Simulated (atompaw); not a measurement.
# Mn: variants of one PAW (atompaw) potential

Aim: generate and test one potential in full, then change one design choice at a time and see what happens to hardness, ghosts and scattering.

The numbers are computed with atompaw 4.2.0.5 (PBEsol, scalar-relativistic, spin-unpolarised reference atom).

**1. The design**

The settings as typed:

* element: manganese (Mn, Z = 25)
* type: PAW
* frozen core: [Ne]
* valence charge: 15
* reference configuration: 3s2 3p6 3d5 4s2 4p0
* partial waves: 3s (bound): rc 1.40 bohr; 4s (bound): rc 1.90 bohr; 3p (bound): rc 0.95 bohr; 4p (bound, empty): rc 1.90 bohr; 3d (bound): rc 1.90 bohr; 3d channel at 2.15 Ry: rc 1.90 bohr
* local potential: troulliermartins scheme with l = 3 at 0.5 Ry, radius 1.65 bohr
* core correction: smooth core density matched at 1.35 bohr
* augmentation charge: sinc compensation charge, radius 1.80 bohr; PAW radius 1.90 bohr; waves and projectors: custom rrkj gramschmidtortho

The nodes and maxima of the atom's own shells, from an earlier all-electron run, set the scale for the radii.

All-electron outer shells of the reference configuration (PBEsol, scalar-relativistic, ld1.x):

```
shell  level (eV)  outermost node (bohr)  outermost maximum (bohr)
   2s     -743.11                   0.08                      0.23
   2p     -629.76                      –                      0.19
   3s      -85.64                   0.34                      0.74
   3p      -54.48                   0.31                      0.75
   3d       -6.79                      –                      0.76
   4s       -5.12                   1.05                      2.51
   4p       -1.35                   1.16                      3.38
```

**2. Generation of the first potential**

Contents of Mn.input:

```
Mn 25
GGA-PBESOL scalarrelativistic loggrid 1500 logderivrange -8 5 326
4 4 3 0 0 0
4 1 0
3 2 5
0 0 0
c
c
v
v
c
v
v
v
2
1.90 1.80 1.65 1.35
n
n
y
2.15
n
custom rrkj gramschmidtortho sinc
3 0.5 troulliermartins
1.40
1.90
0.95
1.90
1.90
1.90
PWSCFOUT
UPFDX 0.0125d0 UPFXMIN -7.d0 UPFZMESH 25.d0
END
```

Command:

```console
$ atompaw < Mn.input > Mn.log
```

The output, the file Mn (summary file):

```text
 Completed calculations for Mn (AE)

 Exchange-correlation type: GGA, Perdew-Burke-Ernzerhof modified (PBEsol)

 Radial integration grid is logarithmic 
 r0 =   3.3078265E-04 h =   8.2695663E-03   n =      1500 rmax =   8.0000000E+01

 Scalar relativistic calculation

 AEatom converged in  44 iterations
   nz     =  25.00
   delta  =       8.713445512857E-17

 All Electron Orbital energies:         
  n  l      occupancy      energy
  1  0      2.0000000E+00 -4.7205478E+02
  2  0      2.0000000E+00 -5.4617386E+01
  3  0      2.0000000E+00 -6.2947362E+00
  4  0      2.0000000E+00 -3.7667844E-01
  2  1      6.0000000E+00 -4.6286427E+01
  3  1      6.0000000E+00 -4.0043915E+00
  4  1      0.0000000E+00 -9.9028604E-02
  3  2      5.0000000E+00 -4.9936669E-01

 Total energy
   Total                    :    -2314.32961167759140

 ---
 Completed calculations for Mn (SC)

 Exchange-correlation type: GGA, Perdew-Burke-Ernzerhof modified (PBEsol)

 Radial integration grid is logarithmic 
 r0 =   3.3078265E-04 h =   8.2695663E-03   n =      1500 rmax =   8.0000000E+01

 Scalar relativistic calculation

 SCatom converged in   1 iterations
   nz     =  25.00
   delta  =       8.317087514827E-17

 Valence Electron Orbital energies:         
  n  l      occupancy      energy
   3  0      2.0000000E+00 -6.2947362E+00
   4  0      2.0000000E+00 -3.7667844E-01
   3  1      6.0000000E+00 -4.0043915E+00
   4  1      0.0000000E+00 -9.9028604E-02
   3  2      5.0000000E+00 -4.9936669E-01

 Total energy
   Total                    :    -2314.32961167768417
   Valence                  :     -283.54146466521621

 PAW parameters: 
       lmax =            2
         rc =    1.9041069716468662     
        irc =         1048
   rc_shape =    1.8119196852640607     
    rc_vloc =    1.6543435251729868     
    rc_core =    1.3564768432245748     
   Vloc: Norm-conserving Troullier-Martins with l= 3;e=   5.0000E-01
   Projector type: RRKJ pseudization + Gram-Schmidt ortho.
   Sinc^2 compensation charge shape zeroed at   1.8119E+00

 Number of basis functions     6
 No.   n  nodes  l      Energy         Cp coeff         Occ
  1    3    2    0   -0.6294736E+01  0.1000000E+01  0.2000000E+01
  2    4    3    0   -0.3766784E+00 -0.1997565E+00  0.2000000E+01
  3    3    1    1   -0.4004392E+01  0.1000000E+01  0.6000000E+01
  4    4    2    1   -0.9902860E-01  0.1216083E+01  0.0000000E+00
  5    3    0    2   -0.4993667E+00  0.1000000E+01  0.5000000E+01
  6  999    1    2    0.2150000E+01 -0.3843620E+00  0.0000000E+00

 Eigenvalues of overlap operator (in the basis of projectors):
    1        6.15881151E-02
    2        5.23221238E-01
    3        2.11682277E+00
    4        2.67079013E+00
    5        3.57331849E+03
    6        2.34764087E+04

 Orbital leakage outside PAW augmentation regions
   orb  is_core?  %out_of_sphere
   1 0    T          -0.00
   2 0    T           0.00
   3 0    F           0.66
   4 0    F          86.25
   2 1    T           0.00
   3 1    F           1.66
   4 1    F          95.83
   3 2    F          14.68

 Summary of PAW energies
   Total valence energy     :   -283.50616222466851
   Smooth energy            :     -2.10419758428341
   One center               :   -281.40196464038513
   Smooth kinetic           :     76.69645613860654
   Vloc energy              :    -61.31032563840165
   Smooth exch-corr         :    -21.47685806538443
   One-center xc            :    -80.05585329370338
```

Run time: 7.1 s. Hardware: 1 thread, shared host.

Partial waves on a coarse radial grid (AE all-electron, PS pseudo):

```csv
r (bohr),4p AE,4p PS,3s AE,3s PS
0.073,0.0682,-0.0004,0.0675,0.2304
0.146,0.1051,-0.0015,-0.5393,0.4523
0.219,0.0755,-0.0031,-0.6088,0.6580
0.292,0.0128,-0.0051,-0.3018,0.8404
0.365,-0.0548,-0.0072,0.1308,0.9939
0.438,-0.1117,-0.0090,0.5372,1.1144
0.512,-0.1521,-0.0101,0.8558,1.2004
0.585,-0.1740,-0.0102,1.0632,1.2493
0.658,-0.1798,-0.0089,1.1746,1.2637
0.731,-0.1725,-0.0057,1.2097,1.2467
0.804,-0.1549,-0.0005,1.1891,1.2026
0.877,-0.1299,0.0072,1.1312,1.1365
0.950,-0.0999,0.0174,1.0507,1.0545
1.023,-0.0666,0.0302,0.9583,0.9621
1.096,-0.0314,0.0456,0.8619,0.8654
1.169,0.0045,0.0635,0.7666,0.7690
1.242,0.0402,0.0837,0.6758,0.6769
1.315,0.0754,0.1059,0.5914,0.5917
1.388,0.1095,0.1297,0.5146,0.5146
1.462,0.1427,0.1551,0.4445,0.4445
1.535,0.1739,0.1809,0.3832,0.3832
1.608,0.2035,0.2069,0.3291,0.3291
1.681,0.2314,0.2328,0.2818,0.2818
1.754,0.2576,0.2580,0.2408,0.2408
1.827,0.2822,0.2822,0.2052,0.2052
1.900,0.3050,0.3050,0.1746,0.1746
```

**3. Does it scatter like the atom?**

Taken from the files of the generation run. The phase is arctan(r·u′/u) with u = r·R, unwrapped, with energies in Ry. A pole is an energy at which the radial function vanishes at the test radius. The pseudo phase is shifted by a multiple of π to meet the all-electron one at the reference energy. Levels narrower than the energy grid can be missing from the poles. The last column is the largest difference on the grid between −1 and +1 Ry.

| channel | radius (bohr) | reference (Ry) | poles AE | poles PS | window around the reference with phases within 0.05 rad (Ry) | largest difference near zero (rad) |
| --- | --- | --- | --- | --- | --- | --- |
| s | 1.90 | -0.38 | -6.16 | -6.16 | the whole range | 0.018 |
| p | 1.90 | -0.10 | -3.77 | -3.78, 2.65 | below 0.9 | 0.039 |
| d | 1.90 | -0.50 | 0.08 | 0.08 | the whole range | 0.002 |

Phases (rad) along the scan:

```csv
E (Ry),p AE,p PS,d AE,d PS
-8.00,1.365,1.359,1.386,1.385
-7.52,1.355,1.349,1.380,1.379
-7.04,1.344,1.337,1.374,1.373
-6.56,1.330,1.323,1.367,1.365
-6.08,1.312,1.304,1.359,1.357
-5.60,1.285,1.277,1.349,1.348
-5.12,1.239,1.229,1.339,1.337
-4.64,1.114,1.101,1.327,1.325
-4.16,-0.459,-0.473,1.312,1.310
-3.68,-1.619,-1.622,1.294,1.292
-3.20,-1.734,-1.739,1.271,1.269
-2.72,-1.787,-1.793,1.239,1.238
-2.24,-1.827,-1.832,1.193,1.191
-1.76,-1.865,-1.870,1.114,1.112
-1.28,-1.907,-1.911,0.934,0.932
-0.80,-1.957,-1.960,0.163,0.161
-0.32,-2.023,-2.024,-1.279,-1.279
0.16,-2.116,-2.116,-1.603,-1.603
0.64,-2.256,-2.271,-1.730,-1.731
1.12,-2.486,-2.584,-1.816,-1.817
1.60,-2.876,-3.328,-1.898,-1.898
2.08,-3.414,-4.221,-1.994,-1.994
2.56,-3.876,-4.658,-2.130,-2.130
3.04,-4.160,-4.917,-2.350,-2.353
3.52,-4.329,-5.162,-2.746,-2.761
4.00,-4.436,-5.491,-3.354,-3.389
4.48,-4.509,-5.995,-3.882,-3.921
4.96,-4.562,-6.580,-4.184,-4.216
```

**4. Plane-wave convergence, by spherical Bessel functions**

This step uses the generator's waves and projectors in a separate script. Basis: spherical Bessel functions vanishing at 20 bohr, q² up to the cutoff; potential fixed at the reference.

All-electron valence levels (Ry): 3s -6.2947, 4s -0.3767, 3p -4.0044, 4p -0.0990, 3d -0.4994. The lowest levels of each channel (Ry) by cutoff; the last column sums, over occupied levels, occupation times the distance from the level at 400 Ry. A positive value at high cutoff is not a bound level.

```csv
cutoff (Ry),s #1,s #2,p #1,p #2,d #1,f #1,Σ f·Δε (mRy)
8,-6.0418,-0.2340,-0.0952,0.0476,0.0573,0.1103,27028.5
15,-6.2178,-0.2933,-0.0988,0.0469,0.0002,0.1103,26251.2
30,-6.2936,-0.3756,-3.1922,-0.0990,-0.4988,0.1103,4879.7
45,-6.2943,-0.3764,-3.8895,-0.0990,-0.4992,0.1103,690.9
60,-6.2947,-0.3766,-3.9797,-0.0990,-0.4993,0.1103,147.7
90,-6.2947,-0.3766,-4.0035,-0.0990,-0.4994,0.1103,4.9
140,-6.2947,-0.3766,-4.0040,-0.0990,-0.4994,0.1103,1.6
160,-6.2947,-0.3766,-4.0042,-0.0990,-0.4994,0.1103,0.6
200,-6.2947,-0.3766,-4.0042,-0.0990,-0.4994,0.1103,0.3
400,-6.2947,-0.3766,-4.0043,-0.0990,-0.4994,0.1103,0.0
```

The sum stays within 10 mRy from 90 Ry and within 1 mRy from 160 Ry. The sum leaves out empty levels, which can need more. Ghost test: no level below the all-electron spectrum of its channel (s, p, d, f tested).

**5. Now with waves 3s (bound): rc 1.04 bohr**

Edit Mn.input of step 2 so:

```diff
@@ -23,3 +23,3 @@
 3 0.5 troulliermartins
-1.40
+1.04
 1.90
```

Command:

```console
$ atompaw < Mn.input > Mn.log
```

What the program wrote to the file Mn (summary file):

```text
 Completed calculations for Mn (AE)

 Exchange-correlation type: GGA, Perdew-Burke-Ernzerhof modified (PBEsol)

 Radial integration grid is logarithmic 
 r0 =   3.3078265E-04 h =   8.2695663E-03   n =      1500 rmax =   8.0000000E+01

 Scalar relativistic calculation

 AEatom converged in  44 iterations
   nz     =  25.00
   delta  =       8.713445512857E-17

[... all-electron levels as in step 2 ...]

 Total energy
   Total                    :    -2314.32961167759140

 ---
 Completed calculations for Mn (SC)

 Exchange-correlation type: GGA, Perdew-Burke-Ernzerhof modified (PBEsol)

 Radial integration grid is logarithmic 
 r0 =   3.3078265E-04 h =   8.2695663E-03   n =      1500 rmax =   8.0000000E+01

 Scalar relativistic calculation

 SCatom converged in   1 iterations
   nz     =  25.00
   delta  =       8.317087514827E-17

 Valence Electron Orbital energies:         
  n  l      occupancy      energy
   3  0      2.0000000E+00 -6.2947362E+00
   4  0      2.0000000E+00 -3.7667844E-01
   3  1      6.0000000E+00 -4.0043915E+00
   4  1      0.0000000E+00 -9.9028604E-02
   3  2      5.0000000E+00 -4.9936669E-01

 Total energy
   Total                    :    -2314.32961167768417
   Valence                  :     -283.54146466521621

 PAW parameters: 
       lmax =            2
         rc =    1.9041069716468662     
        irc =         1048
   rc_shape =    1.8119196852640607     
    rc_vloc =    1.6543435251729868     
    rc_core =    1.3564768432245748     
   Vloc: Norm-conserving Troullier-Martins with l= 3;e=   5.0000E-01
   Projector type: RRKJ pseudization + Gram-Schmidt ortho.
   Sinc^2 compensation charge shape zeroed at   1.8119E+00

 Number of basis functions     6
 No.   n  nodes  l      Energy         Cp coeff         Occ
  1    3    2    0   -0.6294736E+01  0.1000000E+01  0.2000000E+01
  2    4    3    0   -0.3766784E+00 -0.1528414E+00  0.2000000E+01
  3    3    1    1   -0.4004392E+01  0.1000000E+01  0.6000000E+01
  4    4    2    1   -0.9902860E-01  0.1216083E+01  0.0000000E+00
  5    3    0    2   -0.4993667E+00  0.1000000E+01  0.5000000E+01
  6  999    1    2    0.2150000E+01 -0.3843620E+00  0.0000000E+00

 Eigenvalues of overlap operator (in the basis of projectors):
    1        4.60707700E-02
    2        5.23221238E-01
    3        2.67079013E+00
    4        6.22531578E+00
    5        3.57331849E+03
    6        2.34764087E+04

 Orbital leakage outside PAW augmentation regions
   orb  is_core?  %out_of_sphere
   1 0    T          -0.00
   2 0    T           0.00
   3 0    F           0.66
   4 0    F          86.25
   2 1    T           0.00
   3 1    F           1.66
   4 1    F          95.83
   3 2    F          14.68

 Summary of PAW energies
   Total valence energy     :   -283.51587059796003
   Smooth energy            :     -5.88096944760003
   One center               :   -277.63490115036001
   Smooth kinetic           :     78.50633847816491
   Vloc energy              :    -65.96528440486728
   Smooth exch-corr         :    -22.37974533948083
   One-center xc            :    -79.15296601960698
```

It took 7 s on 1 thread, shared host.

Compared with the first run, the loose cutoff stays at 90 Ry and there is no bound ghost.

**6. Changed: waves 3s (bound): rc 1.84 bohr**

Edit Mn.input of step 5 so:

```diff
@@ -23,3 +23,3 @@
 3 0.5 troulliermartins
-1.04
+1.84
 1.90
```

Command:

```console
$ atompaw < Mn.input > Mn.log
```

What the program wrote to the file Mn (summary file):

```text
 Completed calculations for Mn (AE)

 Exchange-correlation type: GGA, Perdew-Burke-Ernzerhof modified (PBEsol)

 Radial integration grid is logarithmic 
 r0 =   3.3078265E-04 h =   8.2695663E-03   n =      1500 rmax =   8.0000000E+01

 Scalar relativistic calculation

 AEatom converged in  44 iterations
   nz     =  25.00
   delta  =       8.713445512857E-17

[... all-electron levels as in step 2 ...]

 Total energy
   Total                    :    -2314.32961167759140

 ---
 Completed calculations for Mn (SC)

 Exchange-correlation type: GGA, Perdew-Burke-Ernzerhof modified (PBEsol)

 Radial integration grid is logarithmic 
 r0 =   3.3078265E-04 h =   8.2695663E-03   n =      1500 rmax =   8.0000000E+01

 Scalar relativistic calculation

 SCatom converged in   1 iterations
   nz     =  25.00
   delta  =       8.317087514827E-17

 Valence Electron Orbital energies:         
  n  l      occupancy      energy
   3  0      2.0000000E+00 -6.2947362E+00
   4  0      2.0000000E+00 -3.7667844E-01
   3  1      6.0000000E+00 -4.0043915E+00
   4  1      0.0000000E+00 -9.9028604E-02
   3  2      5.0000000E+00 -4.9936669E-01

 Total energy
   Total                    :    -2314.32961167768417
   Valence                  :     -283.54146466521621

 PAW parameters: 
       lmax =            2
         rc =    1.9041069716468662     
        irc =         1048
   rc_shape =    1.8119196852640607     
    rc_vloc =    1.6543435251729868     
    rc_core =    1.3564768432245748     
   Vloc: Norm-conserving Troullier-Martins with l= 3;e=   5.0000E-01
   Projector type: RRKJ pseudization + Gram-Schmidt ortho.
   Sinc^2 compensation charge shape zeroed at   1.8119E+00

 Number of basis functions     6
 No.   n  nodes  l      Energy         Cp coeff         Occ
  1    3    2    0   -0.6294736E+01  0.1000000E+01  0.2000000E+01
  2    4    3    0   -0.3766784E+00 -0.8437833E+00  0.2000000E+01
  3    3    1    1   -0.4004392E+01  0.1000000E+01  0.6000000E+01
  4    4    2    1   -0.9902860E-01  0.1216083E+01  0.0000000E+00
  5    3    0    2   -0.4993667E+00  0.1000000E+01  0.5000000E+01
  6  999    1    2    0.2150000E+01 -0.3843620E+00  0.0000000E+00

 Eigenvalues of overlap operator (in the basis of projectors):
    1        7.47073118E-02
    2        5.23221238E-01
    3        2.67079013E+00
    4        8.53307522E+00
    5        3.57331849E+03
    6        2.34764087E+04

 Orbital leakage outside PAW augmentation regions
   orb  is_core?  %out_of_sphere
   1 0    T          -0.00
   2 0    T           0.00
   3 0    F           0.66
   4 0    F          86.25
   2 1    T           0.00
   3 1    F           1.66
   4 1    F          95.83
   3 2    F          14.68

 Summary of PAW energies
   Total valence energy     :   -283.50466089779320
   Smooth energy            :      9.37582228229006
   One center               :   -292.88048318008327
   Smooth kinetic           :     71.51050597995228
   Vloc energy              :    -48.51458602695474
   Smooth exch-corr         :    -18.12260274497092
   One-center xc            :    -83.41010861411689
```

Run time: 7 s. Hardware: 1 thread, shared host.

Compared with the first run, the loose cutoff stays at 90 Ry and there is no bound ghost.

**7. Results**

Cutoffs, loose and tight: the cutoffs (Ry, on a coarse ladder) from which the occupation-weighted sum of valence levels, in a spherical-Bessel basis at the reference potential, stays within 10 and 1 mRy of its value at 400 Ry; empty and scattering waves don't count. The number of plane waves in a given cell goes as the cutoff to the power 3/2; it is given for the loose cutoff, relative to the first potential. The phase difference is the largest within 1 Ry of zero, over the channels with partial waves. The table holds 5 more runs of the series, not printed above.

| change | outcome | cutoff, loose | cutoff, tight | plane waves, relative | bound ghosts | phase difference near zero (rad) | lowest overlap eigenvalue (Bessel basis) |
| --- | --- | --- | --- | --- | --- | --- | --- |
| first potential | generated | 90 Ry | 160 Ry | 1.00 | none | 0.039 | 0.053 |
| waves 3s (bound): rc 1.04 bohr | generated | 90 Ry | 160 Ry | 1.00 | none | 0.039 | 0.051 |
| waves 3s (bound): rc 1.84 bohr | generated | 90 Ry | 160 Ry | 1.00 | none | 0.039 | 0.030 |
| waves 3s (bound): rc 1.16 bohr | generated | 90 Ry | 160 Ry | 1.00 | none | 0.039 | 0.095 |
| waves 3s (bound): rc 1.28 bohr | generated | 90 Ry | 160 Ry | 1.00 | none | 0.039 | 0.113 |
| waves 3s (bound): rc 1.46 bohr | generated | 90 Ry | 160 Ry | 1.00 | none | 0.039 | 0.024 |
| waves 3s (bound): rc 1.54 bohr | generated | 90 Ry | 160 Ry | 1.00 | none | 0.039 | 0.001 |
| waves 3s (bound): rc 1.72 bohr | generated | 90 Ry | 160 Ry | 1.00 | none | 0.039 | 0.007 |

**Reading.** 

The first potential by itself. The potential is hard: the looser tolerance needs 90 Ry. The slowest occupied level is 3p: taken alone it needs 90 Ry to come within 1 mRy, against 35 Ry for 4s. The Bessel-basis test finds no level below the valence levels. Of the channels read, p scatters worst near zero energy, by up to 0.04 rad.
